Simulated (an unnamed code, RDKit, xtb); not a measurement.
# C5H8Cl2Si: which of the isomers drawn lies lowest?, part 2 of 2

A sample of isomers of C5H8Cl2Si is drawn. Aim: find which of them has the lowest free energy at 298.15 K, then its properties. The sample is small against all isomers, and the most stable one of this formula need not be in it.

xtb, the unnamed code and PySCF; isolated molecules. The steps go on from the part before.

## Step 10: c872a at MP2/def2-TZVPP

File input.yaml:

```yaml
crystal:
  periodic: [false, false, false]
  atoms:
    - {symbol: C, position_ang: [-1.107530, -1.170740, 0.769172]}
    - {symbol: C, position_ang: [1.061129, 0.804735, 1.714945]}
    - {symbol: C, position_ang: [1.150148, 0.508027, 3.033488]}
    - {symbol: C, position_ang: [2.301806, 1.408711, 3.366370]}
    - {symbol: C, position_ang: [2.237658, 1.778517, 1.849956]}
    - {symbol: Cl, position_ang: [1.327175, -0.379663, -1.210889]}
    - {symbol: Cl, position_ang: [0.261581, -0.557541, 4.060508]}
    - {symbol: Si, position_ang: [0.012831, 0.239119, 0.294370]}
    - {symbol: H, position_ang: [-1.687461, -1.517917, -0.100083]}
    - {symbol: H, position_ang: [-1.810318, -0.851798, 1.555871]}
    - {symbol: H, position_ang: [-0.522115, -2.017017, 1.160285]}
    - {symbol: H, position_ang: [-0.748671, 1.386520, -0.278774]}
    - {symbol: H, position_ang: [3.221694, 0.896433, 3.694068]}
    - {symbol: H, position_ang: [2.075819, 2.227981, 4.069102]}
    - {symbol: H, position_ang: [1.993444, 2.834400, 1.646198]}
    - {symbol: H, position_ang: [3.130860, 1.493626, 1.270119]}
basis:
  gaussian: {orbitals: def2-TZVPP}
magnetization: {spin_polarized: false, initial_magnetization: 0}
correlation: {method: mp2, frozen_orbitals: {H: 0, C: 1, Cl: 5, Si: 5}}
```

On the command line:

```console
$ dft run input.yaml --threads 4 --pin off --max-ram 7830MiB --events-out events.jsonl --progress --plain --runs-dir runs
```

What it wrote:

```text
Warning: RAYON_NUM_THREADS=4 ignored (pool sized by the plan → 4); use --threads N
Functional definition: HF
  name "HF"
  exchange = exact_x
  correlation = 0
2315 factors; integrals over basis functions are off by at most 9.8e-4 eV
mean field evaluation 1: about -38146.4606 eV, gradient 4.2e1 eV
mean field evaluation 2: about -38146.9062 eV, gradient 4.2e1 eV
mean field evaluation 4: about -38151.8273 eV, gradient 5.3e0 eV
mean field evaluation 8: about -38151.9395 eV, gradient 4.0e-1 eV
mean field evaluation 16: about -38151.9407 eV, gradient 1.7e-6 eV
mean field -38151.94071601 eV, -1402.0579609992 hartree, gradient 1.7e-6 eV, S^2 0.000000; 0 other end points of the search recorded, 0 dependent functions left out; unrestricted orbitals would lower it
20 core orbitals not correlated: weight in the atoms' cores, before any rotation towards them, 1.000 or more for the frozen orbitals, at most 0.000 for the correlated occupied ones
reference -38151.94071601 eV, -1402.0579609992 hartree; 23, 23 occupied and 350, 350 virtual orbitals, 2315 factors
second order -36.02858016 eV of doubles, -0.00000000 eV of singles
Total energy: -38187.96929618 eV, -1403.3819868992 hartree
```

It took 24 s on 4 threads of Arm Neoverse V1, shared host; peak memory 1.6 GiB.

## Step 11: c592a at CCSD(T)/def2-SVP

File input.yaml:

```yaml
basis:
  gaussian:
    orbitals: def2-SVP
crystal:
  periodic: [false, false, false]
  atoms:
    - {symbol: C, position_ang: [1.005762, 1.505683, 0.633932]}
    - {symbol: C, position_ang: [0.169674, 1.289975, -0.397354]}
    - {symbol: C, position_ang: [-0.050016, -1.372948, 0.874139]}
    - {symbol: C, position_ang: [1.360605, -0.948641, 1.235056]}
    - {symbol: C, position_ang: [1.487338, 0.513335, 1.660829]}
    - {symbol: Cl, position_ang: [1.647698, 3.116381, 0.927578]}
    - {symbol: Cl, position_ang: [2.006571, -1.971960, 2.605788]}
    - {symbol: Si, position_ang: [-0.612478, -0.385501, -0.641038]}
    - {symbol: H, position_ang: [-0.065776, 2.142021, -1.044946]}
    - {symbol: H, position_ang: [-0.141416, -1.029360, -1.906910]}
    - {symbol: H, position_ang: [-2.101400, -0.278935, -0.705522]}
    - {symbol: H, position_ang: [-0.084673, -2.455926, 0.675067]}
    - {symbol: H, position_ang: [-0.727313, -1.175810, 1.723803]}
    - {symbol: H, position_ang: [2.052489, -1.149143, 0.400075]}
    - {symbol: H, position_ang: [2.540870, 0.729759, 1.895989]}
    - {symbol: H, position_ang: [0.932023, 0.671415, 2.604489]}
total_charge: 0
correlation:
  method: ccsd_t
  frozen_orbitals: {H: 0, C: 1, Cl: 5, Si: 5}
```

On the command line:

```console
$ dft run input.yaml --threads 4 --pin off --max-ram 7830MiB --events-out events.jsonl --progress --plain --runs-dir runs
```

What it wrote (excerpt; [...] marks lines left out):

```text
Warning: RAYON_NUM_THREADS=4 ignored (pool sized by the plan → 4); use --threads N
[... 2 set-up lines as earlier in the session ...]
[...]
1631 factors; integrals over basis functions are off by at most 1.5e-3 eV
[...]
mean field -38134.01768990 eV, -1401.3993019384 hartree, gradient 1.6e-6 eV, S^2 0.000000; 0 other end points of the search recorded, 0 dependent functions left out
20 core orbitals not correlated: weight in the atoms' cores, before any rotation towards them, 1.000 or more for the frozen orbitals, at most 0.000 for the correlated occupied ones
reference -38134.01768990 eV, -1401.3993019384 hartree; 23, 23 occupied and 121, 121 virtual orbitals, 1631 factors
second order -28.45087029 eV of doubles, -0.00000000 eV of singles
cycle   1  -29.71091207 eV  change    -1.3e0 eV  update   1.2e-1
[...]
cycle   8  -30.64737389 eV  change   -2.3e-5 eV  update   5.6e-5
perturbative correction -1.05772864 eV, -0.0388708105 hartree
Total energy: -38165.72279243 eV, -1402.5644429656 hartree
```

Wall time 59 s (4 threads of Arm Neoverse V1, shared host); peak memory 1.7 GiB.

For c872a, c957a the log finds that unrestricted Hartree-Fock orbitals lie lower, a sign to watch the closed-shell reference there.

## Step 12: Putting it together

Energies in kcal/mol from c872a; G adds the thermal terms to the CCSD(T)/def2-SVP + MP2/def2-TZVPP - MP2/def2-SVP energy. The columns left of the relaxed level are at the tight-binding geometries.

```csv
label,SMILES,spin,GFN2-xTB,HF/STO-3G,r2SCAN-D4/def2-SVP,"r2SCAN-D4/def2-SVP, relaxed",HF/def2-SVP,MP2/def2-SVP,CCSD(T)/def2-SVP + MP2/def2-TZVPP - MP2/def2-SVP,G,share at equilibrium,T1
c872a,C[Si@H](Cl)C1=C(Cl)CC1,singlet,0.0,0.0,0.0,0.0,0.0,0.0,0.0,0.0,100.0 %,0.010
c592a,ClC1=C[SiH2]C[C@H](Cl)C1,singlet,7.4,10.3,12.9,13.9,16.1,13.9,13.8,14.6,< 0.1 %,0.010
c957a,C[C@@H]1[SiH2][C@H](Cl)C=C1Cl,singlet,12.4,17.2,22.4,22.3,25.7,21.6,21.9,22.2,< 0.1 %,0.011
```

Lowest found: c872a, `C[Si@H](Cl)C1=C(Cl)CC1`, a singlet. Bond lengths: C2–C3 1.354 Å, C3–C4 1.499 Å, C2–C5 1.533 Å, C4–C5 1.562 Å, C3–Cl7 1.726 Å, C1–Si8 1.862 Å, C2–Si8 1.854 Å, Cl6–Si8 2.092 Å, C1–H9 1.101 Å, C1–H10 1.102 Å, C1–H11 1.101 Å, Si8–H12 1.492 Å, C4–H13 1.103 Å, C4–H14 1.103 Å, C5–H15 1.103 Å, C5–H16 1.102 Å. Some angles: C2–C3–C4 97.8°, C2–C3–Cl7 132.9°, C4–C3–Cl7 129.4°, C3–C2–C5 90.2°, C3–C2–Si8 135.7°, C5–C2–Si8 134.0°, C3–C4–C5 84.0°, C2–C5–C4 88.1°, C1–Si8–C2 112.1°, C1–Si8–Cl6 109.7°.

```xyz
16

C    -1.1075   -1.1707    0.7692
C     1.0611    0.8047    1.7149
C     1.1501    0.5080    3.0335
C     2.3018    1.4087    3.3664
C     2.2377    1.7785    1.8500
Cl    1.3272   -0.3797   -1.2109
Cl    0.2616   -0.5575    4.0605
Si    0.0128    0.2391    0.2944
H    -1.6875   -1.5179   -0.1001
H    -1.8103   -0.8518    1.5559
H    -0.5221   -2.0170    1.1603
H    -0.7487    1.3865   -0.2788
H     3.2217    0.8964    3.6941
H     2.0758    2.2280    4.0691
H     1.9934    2.8344    1.6462
H     3.1309    1.4936    1.2701
```

## Step 13: Summary of results

What follows sums up all 2 parts.

| quantity | value |
| --- | --- |
| lowest structure found | C[Si@H](Cl)C1=C(Cl)CC1, singlet |
| next finalist | ClC1=C[SiH2]C[C@H](Cl)C1, singlet, 14.6 kcal/mol higher in G |
| share at equilibrium, among the finalists | 100.0 % |
| funnel | 30 starts, 30 minima at GFN2-xTB, 10 screening runs, 3 relaxed, 3 ranked |

What this shows: The search ends on `C[Si@H](Cl)C1=C(Cl)CC1`. The margin of 14.6 kcal/mol over the next finalist is beyond the usual error of the last level; it says nothing of structures that weren't ranked. GFN2-xTB, HF/STO-3G, r2SCAN-D4/def2-SVP, r2SCAN-D4/def2-SVP, relaxed, HF/def2-SVP and MP2/def2-SVP already put its bonding pattern lowest among the structures in one piece. 2 minima inside the window were never screened. Lowest found is not proven lowest: the search is finite, and each finalist counts with one conformer. Only 14 drawn patterns were tried, so whole families of isomers are missing, and the result ranks this sample alone.
